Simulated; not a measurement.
# CH7InO: vertical energies of changing the electron count

The task is vertical energies of changing the electron count, for CH7InO.

All numbers are computed with an electronic-structure code through its Python package. Level of theory: MP2/def2-SVPD.

### Step 1. The structure

Bond lengths: C1–O2 1.360 Å, O2–In3 2.008 Å, C1–H4 1.077 Å, C1–H5 1.099 Å, C1–H6 1.187 Å, O2–H7 0.999 Å, In3–H8 1.782 Å, In3–H9 1.840 Å, In3–H10 1.846 Å. Angles (14 of 15 angles, heavy atoms first): C1–O2–In3 105.5°, C1–O2–H7 108.2°, In3–O2–H7 104.1°, O2–C1–H4 111.9°, O2–C1–H5 113.3°, O2–C1–H6 107.9°, O2–In3–H8 110.7°, O2–In3–H9 109.9°, O2–In3–H10 109.3°, H4–C1–H5 112.7°, H4–C1–H6 107.0°, H5–C1–H6 103.3°, H8–In3–H9 112.0°, H8–In3–H10 108.0°.

The script holds or builds the structure itself.

### Step 2. Script

ip.py

```python
"""Removing and adding an electron on CH7InO at fixed geometry."""

import dft as az


def energy_of(molecule, charge=0, unpaired=0):
    calc = molecule.calculation().basis(gaussian="def2-SVPD").correlation("MP2")
    if charge:
        calc = calc.charge(charge)
    if unpaired:
        calc = calc.spin("collinear", total=unpaired)
    report = calc.run().report
    if report["published_state_doubts"]:
        print("  doubts:", report["published_state_doubts"])
    return report["free_energy_ev"]

geometry = (
    az.Crystal.molecule()
    .atom("C", (-1.13, 0.6378, -0.3185))
    .atom("O", (0.1973, 0.9138, -0.2056))
    .atom("In", (1.0358, -0.7657, 0.5066))
    .atom("H", (-1.315, -0.1651, -1.0121))
    .atom("H", (-1.6269, 0.4849, 0.6501))
    .atom("H", (-1.6684, 1.6029, -0.7523))
    .atom("H", (0.5763, 1.0029, -1.126))
    .atom("H", (0.8339, -2.1096, -0.6458))
    .atom("H", (0.3345, -1.1642, 2.1599))
    .atom("H", (2.8455, -0.4888, 0.7467))
)

# total-energy differences at one geometry
parent = energy_of(geometry, 0, 0)
cation = energy_of(geometry, 1, 1)
print(f"E(N)   = {parent:.5f} eV")
print(f"E(N-1) = {cation:.5f} eV  (1 unpaired)")
print(f"vertical ionisation energy {cation - parent:.3f} eV")
anion = energy_of(geometry, -1, 1)
print(f"E(N+1) = {anion:.5f} eV  (1 unpaired)")
print(f"vertical electron affinity {parent - anion:.3f} eV" + ("" if anion < parent else " (unbound in this basis)"))
print(f"fundamental gap IP - EA = {cation + anion - 2 * parent:.3f} eV")
```

### Step 3. The calls as engine input

The package turns the script's settings into the engine's input (first run):

```yaml
crystal:
  periodic: [false, false, false]
  atoms:
    - { symbol: C, position_ang: [-1.13, 0.6378, -0.3185] }
    - { symbol: O, position_ang: [0.1973, 0.9138, -0.2056] }
    - { symbol: In, position_ang: [1.0358, -0.7657, 0.5066] }
    - { symbol: H, position_ang: [-1.315, -0.1651, -1.0121] }
    - { symbol: H, position_ang: [-1.6269, 0.4849, 0.6501] }
    - { symbol: H, position_ang: [-1.6684, 1.6029, -0.7523] }
    - { symbol: H, position_ang: [0.5763, 1.0029, -1.126] }
    - { symbol: H, position_ang: [0.8339, -2.1096, -0.6458] }
    - { symbol: H, position_ang: [0.3345, -1.1642, 2.1599] }
    - { symbol: H, position_ang: [2.8455, -0.4888, 0.7467] }
basis:
  gaussian:
    orbitals: def2-SVPD
correlation:
  method: mp2
```

### Step 4. The run

On the command line:

```console
> python ip.py
```

Output:

```text
E(N)   = -8335.00009 eV
E(N-1) = -8325.99504 eV  (1 unpaired)
vertical ionisation energy 9.005 eV
E(N+1) = -8334.61041 eV  (1 unpaired)
vertical electron affinity -0.390 eV (unbound in this basis)
fundamental gap IP - EA = 9.395 eV
```

Run time: 21 s. Hardware: 1 thread of Arm Neoverse V2, shared host; peak memory 0.43 GiB.

### Step 5. What changed from run to run

The engine's inputs for the other runs:

Run 2, against run 1:

```diff
@@ -16,0 +17,4 @@
+magnetization:
+  spin_polarized: true
+  initial_magnetization: 1.0
+total_charge: 1.0
```

Run 3, against run 1:

```diff
@@ -16,0 +17,4 @@
+magnetization:
+  spin_polarized: true
+  initial_magnetization: 1.0
+total_charge: -1.0
```

### Step 6. The engine's runs

The 3 runs, in the order started:

| run | system | unpaired or total moment | energy (eV) | <S²> | iterations in all | CPU time (s) |
| --- | --- | --- | --- | --- | --- | --- |
| 1 | CH7InO | not set | -8335.0001 | 0.00 | 14 | 2.9 |
| 2 | CH7InO, charge +1 | 1 | -8325.9950 | 0.79 | 54 | 10 |
| 3 | CH7InO, charge -1 | 1 | -8334.6104 | 0.75 | 41 | 7.8 |

Totals carry meaning only in balanced differences at one level of theory.

### Step 7. Outcome

| quantity | value |
| --- | --- |
| vertical ionisation energy | 9.005 eV |
| vertical electron affinity | -0.390 eV |
| runs compared | 3 |

The ionisation energy is a difference of two total energies at the neutral geometry. The added electron isn't bound in this basis, so the negative affinity reflects the basis as much as the molecule. At this unrelaxed geometry removing an electron costs 9.01 eV and an added one is unbound in this basis (by 0.39 eV). Notes:
- The geometry is a force-field or estimated start, not a minimum of this method, and the basis set is short of its limit. All parts are taken at fixed geometry, without zero-point energy. At an unrelaxed start these energies can be a whole eV from those at the minimum, and a small affinity can change sign.
- def2 sets replace the cores of elements past krypton by effective core potentials.
- A negative electron affinity means that the anion is unbound here; its size hangs on the basis and tends to about zero as the basis grows, and so does its part in any gap built on it.
